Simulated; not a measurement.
# RbP2: a trial structure relaxed, part 2 of 2

Where does this trial cell of RbP2 go when cell and atoms are let free?

DFT PBE, scalar-relativistic, plane waves, PAW. Earlier steps stand in the parts before.

**4. Full relaxation**

The end of the coarse run is made exact in the group found at a tolerance of 0.06 Å and reduced to its primitive cell.

Input file input.yaml:

```yaml
crystal:
  lattice:
    - [2.9755532052, 1.717936444, 3.050556859]
    - [-2.9755532052, 1.717936444, 3.050556859]
    - [0.0, -3.4358728881, 3.050556859]
  atoms:
    - { symbol: Rb, position: [0.0, 0.0, 0.0] }
    - { symbol: P, position: [0.3906667091, 0.3906667091, 0.3906667091] }
    - { symbol: P, position: [0.6093332909, 0.6093332909, 0.6093332909] }
basis:
  ecutwfc: 420
kpoints:
  mp_grid: { grid: [12, 12, 12] }
hamiltonian:
  xc: pbe
scf:
  occupations: { method: gaussian, width: 0.1 }
output:
  forces: true
  stress: true
  eigenvalues: true
  write_density: true
  write_potential: true
  elf: true
  volumetric_format: npy
relax:
  adjacent_minimum: "off"
  f_tol: 0.01
  max_steps: 80
  cell: { stress_tol: 0.05 }
```

The run is started by

```bash
> dft run input.yaml --threads 1 --pin off --max-ram 2048MiB --backend cpu --events-out ev --progress --plain --runs-dir out
```

What it wrote:

```text
Warning: RAYON_NUM_THREADS=1 ignored (pool sized by the plan → 1); use --threads N
Engine: dft, aarch64-unknown-linux-gnu
Pseudopotentials: kind: paw
Pseudopotential: Rb, paw, valence charge 9, recommended cutoff 420 eV (normal), Rb.paw
Pseudopotential: P, paw, valence charge 5, recommended cutoff 420 eV (normal), P.paw
Functional definition: PBE
  parameter kappa = 0.804
  parameter beta = 0.06672455060314922
  exchange = pbe_x(kappa = kappa, mu = beta*pi^2/3)
  correlation = pbe_c(beta = beta)
Crystal: 3 atoms, lattice volume = 93.563 Å³
Basis set: ecut = 420 eV, 1805 PW (Γ), exchange–correlation on 64×64×64 points (8 copies of the dense FFT grid, shifted against one another)
Bands: 14, of which v1, the nominal top of the filled ones, is band 10 counted from 1 (9 counted from 0)
Symmetry: 12 space group operations
Space group: R-3m (ITA 166), of the structure as read, at distance tolerance 4.5e-5 Å
k-points: 189 of 1728
Non-local potential: Rb, projectors of the file, l = 0: 3, l = 1: 2, l = 2: 2
Non-local potential: P, projectors of the file, l = 0: 2, l = 1: 2, l = 2: 2
PAW form: soft (Blöchl's): semilocal exchange-correlation on the pseudo side does not see the compensation charge
PAW one-centre angular grid: Rb, 110 points (default); XC on 64 Gauss nodes
PAW one-centre angular grid: P, 110 points (default); XC on 64 Gauss nodes
Initial density: superposition of atomic densities (neutral atoms: chi_scale 0, normalization atom), corrected by the library's trained network
Initial wavefunctions: pseudopotential atomic-orbital guess
Functional: x = pbe(κ = 0.804, μ = 0.2195149727645171), c = pbe(β = 0.06672455060314922)
SCF iter   1: F=—  HF=-4778.902244 eV  |F-HF|=—  |Δ(HF+E_count)|=         —  Δρ=2.09e-3  dr2=8.47e-3  ethr=1.77e-3  ⟨swp⟩=6.5  Hψ=18491  notcnv=0
preconditioner: auto → Kerker (q_TF=auto, 2.092 Å⁻¹)  [metal: Δε(μ)=0.020 eV  Ē_g=10.452 eV  σ=0.100 eV  W_gap=0.11  n_scr=14 (ndim 8)  ℏωp=15.8 eV  f_vac=0.002  D(μ)=2.53/eV (n_scr^D=20)]
SCF iter   2: F=—  HF=-4778.900087 eV  |F-HF|=—  |Δ(HF+E_count)|=   2.16e-3  Δρ=1.02e-3  dr2=2.13e-3  ethr=4.46e-5  ⟨swp⟩=2.2  Hψ=4985  notcnv=0
SCF iter   3: F=—  HF=-4778.899935 eV  |F-HF|=—  |Δ(HF+E_count)|=   1.52e-4  Δρ=2.72e-4  dr2=1.63e-4  ethr=1.12e-5  ⟨swp⟩=2.0  Hψ=3332  notcnv=0
SCF iter   4: F=—  HF=-4778.899970 eV  |F-HF|=—  |Δ(HF+E_count)|=   3.48e-5  Δρ=8.68e-5  dr2=1.01e-5  ethr=8.58e-7  ⟨swp⟩=2.3  Hψ=4038  notcnv=0
SCF iter   5: F=—  HF=-4778.899987 eV  |F-HF|=—  |Δ(HF+E_count)|=   1.71e-5  Δρ=1.87e-5  dr2=5.39e-7  ethr=5.34e-8  ⟨swp⟩=2.5  Hψ=4522  notcnv=0
SCF iter   6: F=-4778.899988 eV  HF=-4778.899988 eV  |F-HF|=1.43e-8  |Δ(HF+E_count)|=   4.95e-7  Δρ=5.03e-6  dr2=3.72e-8  ethr=5.26e-10  ⟨swp⟩=15.8  Hψ=25249  notcnv=0
SCF 1 converged in 6 iterations: F = -4778.899988 eV  dr2 = 3.72e-8
relax step   1: F+E_penalty+E_count = -4778.89998755 eV  Δ(F+E_penalty+E_count) = +0.000e0 eV  max|allowed force component| = 5.296e-2 eV/Å  Δτ_max = 0.0000 Å  P = +0.086 GPa  Ω = 93.563 Å³  (6 SCF iters, dr2 threshold 1.00e-7 eV, accepted)
Crystal: 3 atoms, lattice volume = 93.973 Å³
Basis set: ecut = 420 eV, 1841 PW (Γ), exchange–correlation on 64×64×64 points (8 copies of the dense FFT grid, shifted against one another)
Initial density: handed on by an earlier stage of this run
Initial wavefunctions: those handed on with the density
iter 1 solved again at ethr=7.73e-8 eV; its pass at ethr=3.10e-3 eV (dr2=1.47e-5 eV) is discarded
SCF iter   1: F=—  HF=-4778.900389 eV  |F-HF|=—  |Δ(HF+E_count)|=         —  Δρ=1.07e-4  dr2=1.61e-5  ethr=7.73e-8  ⟨swp⟩=3.2  Hψ=20657  notcnv=0
preconditioner: auto → Kerker (q_TF=auto, 2.090 Å⁻¹)  [metal: Δε(μ)=0.017 eV  Ē_g=10.453 eV  σ=0.100 eV  W_gap=0.10  n_scr=14 (ndim 8)  ℏωp=15.8 eV  f_vac=0.001  D(μ)=2.57/eV (n_scr^D=20)]
SCF iter   2: F=—  HF=-4778.900395 eV  |F-HF|=—  |Δ(HF+E_count)|=   6.31e-6  Δρ=5.89e-5  dr2=5.20e-6  ethr=7.73e-8  ⟨swp⟩=1.7  Hψ=3560  notcnv=0
SCF iter   3: F=—  HF=-4778.900394 eV  |F-HF|=—  |Δ(HF+E_count)|=   7.85e-7  Δρ=1.12e-5  dr2=2.12e-7  ethr=2.73e-8  ⟨swp⟩=2.4  Hψ=4166  notcnv=0
SCF iter   4: F=-4778.900394 eV  HF=-4778.900394 eV  |F-HF|=7.10e-9  |Δ(HF+E_count)|=   7.90e-8  Δρ=2.47e-6  dr2=7.65e-9  ethr=9.23e-10  ⟨swp⟩=13.4  Hψ=23559  notcnv=0
SCF 2 converged in 4 iterations: F = -4778.900394 eV  dr2 = 7.65e-9
relax step   2: F+E_penalty+E_count = -4778.90039448 eV  Δ(F+E_penalty+E_count) = -4.069e-4 eV  max|allowed force component| = 6.275e-4 eV/Å  Δτ_max = 0.0015 Å  P = +0.082 GPa  Ω = 93.973 Å³  energy of the carried Pulay correction = -1.953e-5 eV  (4 SCF iters, dr2 threshold 1.75e-7 eV, accepted)
Crystal: 3 atoms, lattice volume = 94.542 Å³
iter 1 solved again at ethr=1.60e-7 eV; its pass at ethr=3.10e-3 eV (dr2=3.03e-5 eV) is discarded
SCF iter   1: F=—  HF=-4778.900529 eV  |F-HF|=—  |Δ(HF+E_count)|=         —  Δρ=8.32e-5  dr2=8.37e-6  ethr=1.60e-7  ⟨swp⟩=3.0  Hψ=20317  notcnv=0
preconditioner: auto → Kerker (q_TF=auto, 2.088 Å⁻¹)  [metal: Δε(μ)=0.014 eV  Ē_g=10.447 eV  σ=0.100 eV  W_gap=0.08  n_scr=14 (ndim 8)  ℏωp=15.7 eV  f_vac=0.001  D(μ)=2.61/eV (n_scr^D=20)]
SCF iter   2: F=—  HF=-4778.900540 eV  |F-HF|=—  |Δ(HF+E_count)|=   1.10e-5  Δρ=5.24e-5  dr2=3.47e-6  ethr=4.41e-8  ⟨swp⟩=1.5  Hψ=2908  notcnv=0
SCF iter   3: F=—  HF=-4778.900541 eV  |F-HF|=—  |Δ(HF+E_count)|=   1.04e-6  Δρ=1.11e-5  dr2=1.74e-7  ethr=1.83e-8  ⟨swp⟩=2.7  Hψ=4533  notcnv=0
SCF iter   4: F=-4778.900541 eV  HF=-4778.900541 eV  |F-HF|=1.29e-8  |Δ(HF+E_count)|=   2.36e-7  Δρ=2.77e-6  dr2=1.27e-8  ethr=1.53e-10  ⟨swp⟩=13.1  Hψ=23275  notcnv=0
SCF 3 converged in 4 iterations: F = -4778.900541 eV  dr2 = 1.27e-8
relax step   3: F+E_penalty+E_count = -4778.90054146 eV  Δ(F+E_penalty+E_count) = -1.470e-4 eV  max|allowed force component| = 5.880e-3 eV/Å  Δτ_max = 0.0005 Å  P = -0.009 GPa  Ω = 94.542 Å³  energy of the carried Pulay correction = -4.650e-5 eV  (4 SCF iters, dr2 threshold 2.90e-8 eV, accepted)
Initial wavefunctions: pseudopotential atomic-orbital guess (no wavefunctions were taken with the density)
iter 1 solved again at ethr=3.12e-7 eV; its pass at ethr=3.10e-3 eV (dr2=5.93e-5 eV) is discarded
SCF iter   1: F=—  HF=-4778.900583 eV  |F-HF|=—  |Δ(HF+E_count)|=         —  Δρ=6.28e-6  dr2=1.91e-8  ethr=3.12e-7  ⟨swp⟩=4.6  Hψ=26730  notcnv=0
eigensolver tolerance schedule: the retry pair's looser diagonalisation over-reported the residual by 3098.47 of it (diagonalisation noise at 0.45 of the residual, at the tolerance the schedule requests for it); recorded, not acted on — ethr = c·dr2/N_el stays at c = 1.0e-1
preconditioner: auto → Kerker (q_TF=auto, 2.088 Å⁻¹)  [metal: Δε(μ)=0.014 eV  Ē_g=10.448 eV  σ=0.100 eV  W_gap=0.08  n_scr=14 (ndim 8)  ℏωp=15.7 eV  f_vac=0.001  D(μ)=2.61/eV (n_scr^D=20)]
SCF iter   2: F=—  HF=-4778.900592 eV  |F-HF|=—  |Δ(HF+E_count)|=   8.76e-6  Δρ=3.46e-6  dr2=6.77e-9  ethr=1.01e-10  ⟨swp⟩=4.0  Hψ=6754  notcnv=0
SCF iter   3: F=—  HF=-4778.900592 eV  |F-HF|=—  |Δ(HF+E_count)|=   9.20e-8  Δρ=1.11e-6  dr2=1.97e-9  ethr=3.56e-11  ⟨swp⟩=2.4  Hψ=4088  notcnv=0
SCF iter   4: F=—  HF=-4778.900592 eV  |F-HF|=—  |Δ(HF+E_count)|=   4.44e-9  Δρ=5.90e-7  dr2=4.31e-10  ethr=1.04e-11  ⟨swp⟩=2.1  Hψ=4281  notcnv=0
SCF iter   5: F=-4778.900592 eV  HF=-4778.900592 eV  |F-HF|=7.28e-12  |Δ(HF+E_count)|=  9.60e-10  Δρ=1.27e-7  dr2=2.06e-11  ethr=1.00e-12  ⟨swp⟩=7.8  Hψ=19402  notcnv=0
SCF 4 converged in 5 iterations: F = -4778.900592 eV  dr2 = 2.06e-11
relax step   4: F+E_penalty+E_count = -4778.90059166 eV  Δ(F+E_penalty+E_count) = -5.020e-5 eV  max|allowed force component| = 5.939e-3 eV/Å  Δτ_max = 0.0000 Å  P = -0.007 GPa  Ω = 94.542 Å³  stress off target by 1.89e-2 GPa  SCF on the basis re-selected at this cell (its energy is not comparable with the rows above)  (5 SCF iters)
basis re-selected at this cell: Δ(F+E_penalty+E_count) = -5.020e-5 eV, ΔP = +0.001 GPa vs the last step (what re-selecting the basis moved, of the pressure what is left beyond the Pulay correction that the steps carried, after the strain that the cell walked since its last selection, with what the two solves' SCF thresholds leave and, on support functions, any second-order correction that the steps lacked; it is no measure of the basis error at this ecutwfc). This SCF's stress stands 1.89e-2 GPa from its target on what of the cell is left free (relax.cell.stress_tol is 5.00e-2 GPa) and its largest allowed force component is 5.94e-3 eV/Å (relax.f_tol is 1.00e-2 eV/Å): within both
SCF converged after 5 iterations
Free energy (F): -4778.900592 eV
Harris-Foulkes:  -4778.900592 eV  (|F-HF|=7.28e-12)
Internal energy: -4778.887558 eV  (E = F + TS)
E sigma→0 (E₀):  -4778.894075 eV
Entropy (-TS):   -0.013034 eV (-4.345 meV/atom)
Fermi energy:    4.540807 eV
--- Per-component energies (eV) ---
  E_band       = -93.254283
  E_kinetic    = 329.410842
  E_local      = -710.088868  (includes V_loc(G=0)·N_el)
  E_nonlocal   = 241.405715
  E_hartree    = 176.700626
  E_xc         = -251.328413
  E_vxc        = -255.334739  (∫ρ·V_xc dr)
  E_paw        = -3756.705555  (= ΣΔE_a)
  E_vpaw       = -52.048483  (= ΣTr[D̂ρ^β])
  E_aug_tail   = 0.000006  (compensation charges beyond the density's cutoff)
  E_ewald      = -808.281910
  E_smearing   = -0.013034  (= −TS)
  E_closure    = 0.000000  (closes the sum)
  Σ components = -4778.900592   (vs F -4778.900592, Δ=0.00e0)
--- Forces (eV/Å), atoms counted from 1 ---
  atom   1  Rb    -0.00000000     0.00000000    -0.00000000
  atom   2  P     -0.00000000    -0.00000000     0.00593883
  atom   3  P      0.00000000     0.00000000    -0.00593883
  max |Σ_I F_I| component: 9.25e-17 eV/Å
--- Stress (GPa, compression-positive) ---
       -0.001644      -0.000000      -0.000000
        0.000000      -0.001644       0.000000
       -0.000000       0.000000      -0.018913
  P = ⅓ Tr σ = -0.0074 GPa (-0.074 kbar)
--- Band table (eV; the first three rows and the last of 189) ---
  k-point 0: bands = ["-22.6964", "-7.9111", "-6.7894", "-6.7893", "-6.7893", "-2.2605", "1.0655", "2.5991", "2.5991", "3.8110", "3.8110", "8.5339", "8.9720", "9.2475"]
  k-point 1: bands = ["-22.6960", "-7.9170", "-6.7891", "-6.7883", "-6.7753", "-2.3041", "1.0616", "2.4883", "2.5977", "3.8299", "4.0076", "8.3453", "9.0309", "9.1365"]
  k-point 2: bands = ["-22.6949", "-7.9330", "-6.7879", "-6.7855", "-6.7360", "-2.4232", "1.0596", "2.2733", "2.5937", "3.8829", "4.4457", "8.0861", "8.8858", "9.1757"]
  k-point 188: bands = ["-22.6811", "-7.4019", "-6.9081", "-6.8636", "-6.8636", "-3.5384", "1.0294", "1.0294", "1.7824", "5.8765", "5.8765", "8.9003", "9.7135", "10.9615"]
--- Relaxed structure (3 steps of the walk, 3 accepted, 1 SCFs on fresh bases) ---
  F+E_penalty+E_count = -4778.90059166 eV   max|allowed force component| = 5.939e-3 eV/Å   (the final SCF, on the basis selected at the relaxed cell)
  cell:  # Å, volume = 94.5421 Å³
    - [2.989908593753092, 1.726224531439043, 3.0529452018885066]
    - [-2.989908593753092, 1.726224531439043, 3.0529452018885066]
    - [1.0051682171988581e-32, -3.4524490629281255, 3.0529452018602132]
  atoms:
    - { symbol: Rb, position: [-1.0212572420787716e-31, -1.0194233640961752e-31, 2.041680223384866e-31] }
    - { symbol: P, position: [0.3908822884151721, 0.3908822884151721, 0.3908822884151721] }
    - { symbol: P, position: [0.6091177115848279, 0.6091177115848279, 0.609117711584828] }
```

Wall time 1.9 min (1 thread of Arm Neoverse N1, shared host); peak memory 0.5 GiB.

Relaxation path:

| step | energy from step 1 (eV/cell) | largest force component (eV/Å) | pressure (GPa) | volume (Å³) |
| --- | --- | --- | --- | --- |
| 1 | 0.0000 | 0.0530 | 0.09 | 93.56 |
| 2 | -0.0004 | 0.0006 | 0.08 | 93.97 |
| 3 | -0.0006 | 0.0059 | -0.01 | 94.54 |
| 4 | -0.0006 | 0.0059 | -0.01 | 94.54 |

Step 1 is the start. Step 4 repeats the geometry before it on a plane-wave basis chosen anew for that cell, so its energy need not be comparable with the rows above.

Lengths and angles in the start's conventional setting:

|  | before | after | change |
| --- | --- | --- | --- |
| a (Å) | 5.951 | 5.980 | +0.5 % |
| b (Å) | 5.951 | 5.980 | +0.5 % |
| c (Å) | 9.152 | 9.159 | +0.1 % |
| volume (Å³/atom) | 31.19 | 31.51 | +1.0 % |
| shortest distance (Å) | 2.001 | 1.999 | -0.1 % |
| space group (0.01 Å) | R-3m | R-3m | same |

Forces and stress were held to the start's 12 operations: a distortion of lower symmetry was not tested.

The maps below are laid out on this run's own conventional cell (a, b, c = 5.980, 5.980, 9.159 Å).

Density in a lattice plane of the grid's cell (edges 5.98 and 9.16 Å, at 0.000 of the third edge), which holds Rb and P.

Ten even steps from ' ' (0.01 e/Å³) to '@' (2.02 e/Å³):
```
@@@@==..                  ..==@@
==--..                      ..--
                                
                                
                                
::::..                      ..::
..--::..                  ..::--
  ..--..                  ..--..
----::..                  ..::--
++--::                      ::--
----::..                  ..::--
  ..--..                  ..--..
..--::..                  ..::--
::::..                      ..::
                                
                                
                                
==--..                      ..--
@@@@==..                  ..==@@
==@@##..                  ..##@@
```
Columns run along the first of these edges and rows up along the second, over one cell in 16 and 20 even steps from the bottom left corner. Atoms in the plane (fractional): Rb at (0.00, 0.00), P at (0.00, 0.39), P at (0.00, 0.61).

ELF in the same plane.

Ten even steps from ' ' (0.00) to '@' (0.91):
```
**%%@@**    ..........    **@@%%
@@@@##::    ..........    ::##@@
::::          ......          ::
              ......            
%%%%##--        ..        --##%%
@@@@@@##::              ::##@@@@
::**@@@@==              ==@@@@**
    %%%%++..          ..++%%%%  
++**%%##==..          ..==##%%**
@@@@%%**--..          ..--**%%@@
++**%%##==..          ..==##%%**
    %%%%++..          ..++%%%%  
::**@@@@==              ==@@@@**
@@@@@@##::              ::##@@@@
%%%%##--        ..        --##%%
              ......            
::::          ......          ::
@@@@##::    ..........    ::##@@
**%%@@**    ..........    **@@%%
  ++@@##    ..........    ##@@++
```
Columns run along the first of these edges and rows up along the second, over one cell in 16 and 20 even steps from the bottom left corner. Atoms in the plane (fractional): Rb at (0.00, 0.00), P at (0.00, 0.39), P at (0.00, 0.61).

Both are smooth fields of the valence electrons: close to the nuclei they are not physical.

Outside the cores ELF peaks at 0.92 beside P, off the lines to its neighbours, 0.9 Å from P; 0.85 on the P–P line, 1.0 Å from P.

**5. Changed: preconditioner none**

Input file input.yaml:

```yaml
crystal:
  lattice:
    - [2.9899085938, 1.7262245314, 3.0529452019]
    - [-2.9899085938, 1.7262245314, 3.0529452019]
    - [0.0, -3.4524490629, 3.0529452019]
  atoms:
    - { symbol: Rb, position: [0.0, 0.0, 0.0] }
    - { symbol: P, position: [0.3908822884, 0.3908822884, 0.3908822884] }
    - { symbol: P, position: [0.6091177116, 0.6091177116, 0.6091177116] }
basis:
  ecutwfc: 420
kpoints:
  mp_grid: { grid: [12, 12, 12] }
hamiltonian:
  xc: pbe
scf:
  occupations: { method: gaussian, width: 0.1 }
  mixing: { preconditioner: none }
output:
  forces: true
  eigenvalues: true
  stress: true
```

The run is started by

```bash
> dft run input.yaml --threads 1 --pin off --max-ram 2048MiB --backend cpu --events-out ev --progress --plain --runs-dir out
```

What it wrote, cut to the lines that bear on the results:

```text
Warning: RAYON_NUM_THREADS=1 ignored (pool sized by the plan → 1); use --threads N
[...]
Pseudopotentials: kind: paw
Pseudopotential: Rb, paw, valence charge 9, recommended cutoff 420 eV (normal), Rb.paw
Pseudopotential: P, paw, valence charge 5, recommended cutoff 420 eV (normal), P.paw
Functional definition: PBE
[...]
Crystal: 3 atoms, lattice volume = 94.542 Å³
Basis set: ecut = 420 eV, 1841 PW (Γ), exchange–correlation on 64×64×64 points (8 copies of the dense FFT grid, shifted against one another)
Bands: 14, of which v1, the nominal top of the filled ones, is band 10 counted from 1 (9 counted from 0)
Symmetry: 12 space group operations
Space group: R-3m (ITA 166), of the structure as read, at distance tolerance 4.6e-5 Å
k-points: 189 of 1728
[...]
SCF iter   1: F=—  HF=-4778.902889 eV  |F-HF|=—  |Δ(HF+E_count)|=         —  Δρ=2.11e-3  dr2=8.90e-3  ethr=1.77e-3  ⟨swp⟩=6.4  Hψ=18398  notcnv=0
[...]
SCF iter   6: F=-4778.900592 eV  HF=-4778.900592 eV  |F-HF|=8.10e-10  |Δ(HF+E_count)|=   1.51e-7  Δρ=2.39e-6  dr2=5.61e-9  ethr=5.26e-10  ⟨swp⟩=9.5  Hψ=16009  notcnv=0
[...]
SCF converged after 6 iterations
Free energy (F): -4778.900592 eV
[...]
E sigma→0 (E₀):  -4778.894075 eV
Entropy (-TS):   -0.013034 eV (-4.345 meV/atom)
Fermi energy:    4.540801 eV
[...]
--- Forces (eV/Å), atoms counted from 1 ---
  atom   1  Rb     0.00000000     0.00000000     0.00000000
  atom   2  P     -0.00000000    -0.00000000     0.00600579
  atom   3  P      0.00000000     0.00000000    -0.00600579
[...]
--- Stress (GPa, compression-positive) ---
       -0.001665      -0.000000       0.000000
       -0.000000      -0.001665       0.000000
        0.000000       0.000000      -0.019142
  P = ⅓ Tr σ = -0.0075 GPa (-0.075 kbar)
--- Band table (eV; the first three rows and the last of 189) ---
  k-point 0: bands = ["-22.6963", "-7.9112", "-6.7893", "-6.7892", "-6.7892", "-2.2605", "1.0654", "2.5991", "2.5991", "3.8110", "3.8110", "8.5339", "8.9720", "9.2476"]
[...]
```

It took 23 s on 1 thread of Arm Neoverse N1, shared host; peak memory 0.47 GiB.

```tsv
run	ending	energy change	pressure (GPa)	gap (eV)	force (eV/Å)	cycles	time
step 4	converged	0	0.0	0.00	0.01	-	1.9 min
variant	converged	0.0 meV/atom	0.0	0.00	0.01	6	23 s
```

With the changed mixing the energy agrees within 0.5 meV/atom.

**6. Results**

What follows sums up all 2 parts. Changes of volume or cell count from the first structure of part 1.

```
                              quantity                                                                       value
symmetry at the end (tolerance 0.05 Å)                                                  space group R-3m (No. 166)
                     conventional cell  a = 5.980 Å, b = 5.980 Å, c = 9.159 Å, α = 90.00°, β = 90.00°, γ = 120.00°
                                volume                                                               31.51 Å³/atom
     energy over the elements, black P                                                               -0.07 eV/atom
                       gap on the mesh                                                                none (metal)
```

**Reading.** The space group R-3m (No. 166) is kept, and the volume per atom shrinks by 3.5 % from the first guess. It lies below the elements, which doesn't yet make it stable: competing phases were not computed in this session. No finished test with a distortion of lower symmetry is shown, so the end may be a saddle point.
